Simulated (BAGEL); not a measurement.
# AlPH3F3 (Al(PF3)H3) at HF/STO-3G (density fitting with qzvpp-jkfit)

What is the electronic atomisation energy of AlPH3F3 (Al(PF3)H3) at HF/STO-3G (density fitting with qzvpp-jkfit)? 

The results are computed with BAGEL 1.2.2.

22 further runs of the same task are left out: 2 that didn't finish, 20 set aside as unsound or not needed.

## (1) The molecule

AlPH3F3 has 8 atoms, charge 0, and is taken as a singlet. As SMILES, `[H][Al]([H])([H])<-[P](F)(F)F`. Geometry: a GFN2-xTB relaxation, a rough one for these elements and not checked as a minimum.

Bond lengths: Al1–P2 2.534 Å, P2–F3 1.584 Å, P2–F4 1.582 Å, P2–F5 1.581 Å, Al1–H6 1.563 Å, Al1–H7 1.561 Å, Al1–H8 1.561 Å. Some angles: Al1–P2–F3 123.8°, Al1–P2–F4 121.4°, Al1–P2–F5 119.9°, F3–P2–F4 94.8°, F3–P2–F5 94.9°, F4–P2–F5 94.9°, P2–Al1–H6 92.5°, P2–Al1–H7 93.3°, P2–Al1–H8 93.1°, H6–Al1–H7 119.7°.

## (2) The energy at HF/STO-3G (density fitting with qzvpp-jkfit)

The input, input.json:

```json
{ "bagel" : [

{
  "title" : "molecule",
  "basis" : "sto-3g",
  "df_basis" : "qzvpp-jkfit",
  "angstrom" : true,
  "geometry" : [
    { "atom" : "Al", "xyz" : [      -0.001780,       0.003780,      -1.548500 ] },
    { "atom" : "P", "xyz" : [      -0.017700,       0.006600,       0.985310 ] },
    { "atom" : "F", "xyz" : [      -1.336360,       0.090620,       1.859070 ] },
    { "atom" : "F", "xyz" : [       0.760270,       1.107170,       1.813670 ] },
    { "atom" : "F", "xyz" : [       0.593410,      -1.216990,       1.778500 ] },
    { "atom" : "H", "xyz" : [       1.559130,      -0.035690,      -1.607090 ] },
    { "atom" : "H", "xyz" : [      -0.745240,       1.372760,      -1.645700 ] },
    { "atom" : "H", "xyz" : [      -0.811720,      -1.328260,      -1.635260 ] }
  ]
},

{
  "title" : "hf"
},

{
  "title" : "print",
  "file" : "orbitals.molden",
  "orbitals" : true
}

]}
```

Command:

```bash
$ BAGEL_NUM_THREADS=1 BAGEL input.json > input.out
```

Log:

```text
* using 1 threads per process

  ===============================================================
  ===============================================================

  *** Geometry ***

  { "atom" : "Al", "xyz" : [     -0.003364,      0.007143,     -2.926241 ] },
  { "atom" : "P", "xyz" : [     -0.033448,      0.012472,      1.861966 ] },
  { "atom" : "F", "xyz" : [     -2.525354,      0.171247,      3.513133 ] },
  { "atom" : "F", "xyz" : [      1.436702,      2.092248,      3.427340 ] },
  { "atom" : "F", "xyz" : [      1.121382,     -2.299778,      3.360878 ] },
  { "atom" : "H", "xyz" : [      2.946329,     -0.067444,     -3.036960 ] },
  { "atom" : "H", "xyz" : [     -1.408299,      2.594140,     -3.109922 ] },
  { "atom" : "H", "xyz" : [     -1.533928,     -2.510048,     -3.090194 ] },

  Number of auxiliary basis functions:      541

  Since a DF basis is specified, we compute 2- and 3-index integrals:
    o Being stored without compression. Storage requirement is 0.006 GB

  Number of basis functions:       36
  Number of electrons      :       58

    * METHOD: MOLECULE                             0.30

  *** RHF ***

  === Nuclear Repulsion ===
   315.0004491031

      * DIIS with orbital gradients will be used.

  === RHF iteration (sto-3g) ===
      0       -871.58565279          0.01783413           0.05
      1       -871.74823045          0.00390718           0.05
      2       -871.75553077          0.00098806           0.05
      3       -871.75658272          0.00016704           0.05
      4       -871.75661336          0.00002166           0.05
      5       -871.75661376          0.00000242           0.05
      6       -871.75661376          0.00000061           0.05
      7       -871.75661376          0.00000020           0.05
      8       -871.75661376          0.00000004           0.05
      9       -871.75661376          0.00000001           0.05
    * SCF iteration converged.

    * Permanent dipole moment:
           (    0.029598,    -0.012814,    -0.279109) a.u.

    * METHOD: HF                                   0.61

    * METHOD: PRINT                                0.00

  ===============================================================
```

Wall time 1.2 s (1 thread of Intel Xeon Platinum 8259CL at 2.50GHz (Skylake/Cascade Lake), shared host).

## (3) The Al atom, same level

The input, hf.json:

```json
{ "bagel": [

{
  "title": "molecule",
  "basis": "sto-3g",
  "df_basis": "qzvpp-jkfit",
  "angstrom": true,
  "geometry": [
    { "atom": "Al", "xyz": [       0.000000,       0.000000,       0.000000 ] }
  ]
},

{
  "title": "uhf",
  "nopen": 1
},

{
  "title": "print",
  "file": "orbitals.molden",
  "orbitals": true
}

]}
```

Run the same way, it converges to -238.85861 Eh (log not shown).

## (4) The F atom at the same level

The input, hf.json:

```json
{ "bagel" : [

{
  "title" : "molecule",
  "basis" : "sto-3g",
  "df_basis" : "qzvpp-jkfit",
  "angstrom" : true,
  "geometry" : [
    { "atom" : "F", "xyz" : [       0.000000,       0.000000,       0.000000 ] }
  ]
},

{ "title" : "uhf", "nopen" : 1 },

{ "title" : "print", "file" : "orbitals.molden", "orbitals" : true }

]}
```

Run the same way, it converges to -97.98659 Eh (log not shown).

## (5) The H atom, same level

The input, calc.json:

```json
{ "bagel": [

{
  "title": "molecule",
  "basis": "sto-3g",
  "df_basis": "qzvpp-jkfit",
  "angstrom": true,
  "geometry": [
    { "atom": "H", "xyz": [       0.000000,       0.000000,       0.000000 ] }
  ]
},

{
  "title": "uhf",
  "nopen": 1
},

{
  "title": "print",
  "file": "orbitals.molden",
  "orbitals": true
}

]}
```

Run the same way, it converges to -0.46658 Eh (log not shown).

## (6) The P atom

The input, input.json:

```json
{ "bagel": [

{
  "title": "molecule",
  "basis": "sto-3g",
  "df_basis": "qzvpp-jkfit",
  "angstrom": "true",
  "geometry": [
    { "atom": "P", "xyz": [    0.000000,    0.000000,    0.000000 ] }
  ]
},
{
  "title": "uhf",
  "nopen": 3
},
{
  "title": "print",
  "file": "orbitals.molden",
  "orbitals": "true"
}

]}
```

Run the same way, it converges to -336.86896 Eh (log not shown).

## (7) What came out

Level: HF/STO-3G (density fitting with qzvpp-jkfit).

| quantity | value |
| --- | --- |
| molecule: total energy | -871.75661 Eh |
| molecule: dipole moment | 0.71 D |
| molecule: HOMO energy | -9.12 eV |
| molecule: LUMO energy | 9.73 eV |
| molecule: HOMO–LUMO gap | 18.85 eV |
| Al atom: total energy | -238.85861 Eh |
| Al atom: dipole moment | 0.00 D |
| Al atom: ⟨S²⟩ | 0.750 |
| F atom: total energy | -97.98659 Eh |
| F atom: dipole moment | 0.00 D |
| F atom: ⟨S²⟩ | 0.750 |
| H atom: total energy | -0.46658 Eh |
| H atom: dipole moment | 0.00 D |
| H atom: ⟨S²⟩ | 0.750 |
| P atom: total energy | -336.86896 Eh |
| P atom: dipole moment | 0.00 D |
| P atom: ⟨S²⟩ | 3.750 |
| electronic atomisation energy | 18.219 eV |

In words: Taking the molecule apart into free atoms costs 18.22 eV (420 kcal/mol), before zero-point energy and without spin-orbit coupling. Hartree–Fock lacks the correlation of the bonding pairs, which as a rule makes this value much too low; in minimal bases other errors can mask that. In a minimal basis such a difference can be off by several eV, whatever the method.
